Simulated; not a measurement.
# YScO2: the cost of one run

Computed with an electronic-structure code (DFT PBE, scalar-relativistic, plane waves, PAW, unless a step's input says otherwise).

**1. Starting point**

The structure is trigonal, space group R-3m (No. 166). Conventional cell: a = 3.587 Å, b = 3.587 Å, c = 18.395 Å, α = 90.00°, β = 90.00°, γ = 120.00°. Around Y (site symmetry -3m) lie 6 O at 2.32 Å. Sc (site symmetry -3m) is surrounded by 2 O at 2.02 Å. O (site symmetry 3m) has 1 Sc at 2.02 Å and 3 Y at 2.32 Å as nearest neighbours.

As a file:

```
CELL_PARAMETERS angstrom
1.79327 1.03535 6.13181
-1.79327 1.03535 6.13181
0.00000 -2.07069 6.13181
ATOMIC_POSITIONS crystal
Y 0.50000 0.50000 0.50000
Sc 0.00000 0.00000 0.00000
O 0.10998 0.10998 0.10998
O 0.89002 0.89002 0.89002
```

The structure comes from the Materials Project (structure only).

**2. Functional and cell changed: r2SCAN**

What differs from the listed cell: strain xx, yy, zz, yz, xz, xy = +2.8, +2.8, +2.8, +0.0, +0.0, +0.0 %.

input.yaml reads:

```yaml
crystal:
  lattice:
    - [1.8437366268, 1.0644818378, 6.3043632803]
    - [-1.8437366268, 1.0644818378, 6.3043632803]
    - [0.0, -2.1289636756, 6.3043632803]
  atoms:
    - { symbol: "Y", position: [0.5, 0.5, 0.5] }
    - { symbol: Sc, position: [0.0, 0.0, 0.0] }
    - { symbol: O, position: [0.109979, 0.109979, 0.109979] }
    - { symbol: O, position: [0.890021, 0.890021, 0.890021] }
basis:
  ecutwfc: 500
kpoints:
  mp_grid: { grid: [15, 15, 15] }
hamiltonian:
  xc: r2scan
scf:
  occupations: { method: gaussian, width: 0.1 }
output:
  forces: true
  stress: true
  eigenvalues: true
```

What time and memory should one allow on 1 thread of an x86-64 CPU, shared host?

About 29 s, with a peak of 0.97 GiB.
